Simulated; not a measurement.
**Sm2F: from a guess to a relaxed structure**

Where does this trial cell of Sm2F go when cell and atoms are let free?

Computed with an electronic-structure code (DFT PBE, scalar-relativistic, plane waves, PAW; 4f electrons in the core of a trivalent norm-conserving potential, unless a step's input says otherwise).

1 further run of the same task is left out (it didn't finish).

## (1) The starting structure

The structure is hexagonal, space group P6/mmm (No. 191). The conventional cell has a = 4.823 Å, b = 4.823 Å, c = 3.890 Å, α = 90.00°, β = 90.00°, γ = 120.00°. Around Sm (site symmetry -6m2) lie 3 Sm at 2.78 Å and 6 F at 3.40 Å. F (site symmetry 6/mmm) is surrounded by 12 Sm at 3.40 Å.

Coordinates:

```
Sm F
1.0
     4.82264    0.00000    0.00000
    -2.41132    4.17653    0.00000
     0.00000    0.00000    3.88963
Sm F
2 1
Direct
  0.33333 0.66667 0.00000
  0.66667 0.33333 0.00000
  0.00000 0.00000 0.50000
```

Recipe of the guess: random cell by space group and Wyckoff sites (P6/mmm, No. 191). Its size is a rough estimate.

## (2) Probe: one point on a coarse mesh

input.yaml reads:

```yaml
crystal:
  lattice:
    - [4.82263816, 0.0, 0.0]
    - [-2.41131908, 4.17652716, 0.0]
    - [0.0, 0.0, 3.88962929]
  atoms:
    - { symbol: Sm, position: [0.33333333, 0.66666667, 0.0] }
    - { symbol: Sm, position: [0.66666667, 0.33333333, 0.0] }
    - { symbol: F, position: [0.0, 0.0, 0.5] }
basis:
  ecutwfc: 690
kpoints:
  mp_grid: { grid: [6, 6, 4] }
hamiltonian:
  xc: pbe
  pseudopotentials:
    kind: paw
    paw: { Sm: "pseudopotentials/pbe/nc/lanthanide_3plus/Sm.nc.paw" }
scf:
  occupations: { method: gaussian, width: 0.1 }
  lower_state_search: "off"
output:
  forces: true
  stress: true
  eigenvalues: true
```

On the command line:

```console
$ dft run input.yaml --threads 1 --pin off --max-ram 2560MiB --backend cpu --events-out ev --progress --plain --runs-dir out
```

Standard output, shortened:

```text
Warning: RAYON_NUM_THREADS=1 ignored (pool sized by the plan → 1); use --threads N
Sm: read from a norm-conserving record beside PAW files; such a site has no one-centre terms, and under a hybrid no exact exchange with its core (scaled_semilocal), whatever hamiltonian.pseudopotentials.frozen_core_exchange says
[...]
Pseudopotentials: kind: paw
Pseudopotential: Sm, nc, valence charge 11, recommended cutoff 680.284656 eV (normal), <dir>
Pseudopotential: F, paw, valence charge 7, recommended cutoff 420 eV (normal), F.paw
Functional definition: PBE
[...]
Crystal: 3 atoms, lattice volume = 78.344 Å³
Basis set: ecut = 690 eV, 3215 PW (Γ), exchange–correlation on 90×90×72 points (8 copies of the dense FFT grid, shifted against one another)
[...]
Free energy (F): -2985.064211 eV
[...]
E sigma→0 (E₀):  -2985.054278 eV
Entropy (-TS):   -0.019866 eV (-6.622 meV/atom)
Fermi energy:    9.491595 eV
[...]
--- Forces (eV/Å), atoms counted from 1 ---
  atom   1  Sm     0.00000000    -0.00000000     0.00000000
  atom   2  Sm    -0.00000000     0.00000000     0.00000000
  atom   3  F     -0.00000000     0.00000000     0.00000000
[...]
--- Stress (GPa, compression-positive) ---
        6.076185      -0.000000       0.000000
        0.000000       6.076185       0.000000
        0.000000       0.000000     -10.741579
  P = ⅓ Tr σ = 0.4703 GPa (4.703 kbar)
--- Band table (eV; the first three rows and the last of 21) ---
  k-point 0: bands = ["-32.5077", "-31.7039", "-13.1010", "-12.8966", "-12.8966", "-11.6764", "-10.9313", "-10.5800", "-10.5800", "5.1225", "5.1225", "5.4435", "6.8329", "8.3677", "10.6266", "10.6266", "11.2580", "11.2580", "11.4463"]
[...]
```

Wall time 13 s (1 thread of AMD EPYC (Zen 3), shared host); peak memory 0.38 GiB.

The probe gives pressure 0.5 GPa, largest force 0.00 eV/Å, gap on this mesh none (metal). A guess like this is first relaxed loosely on the coarse mesh.

(Continued in part 2 of 3.)
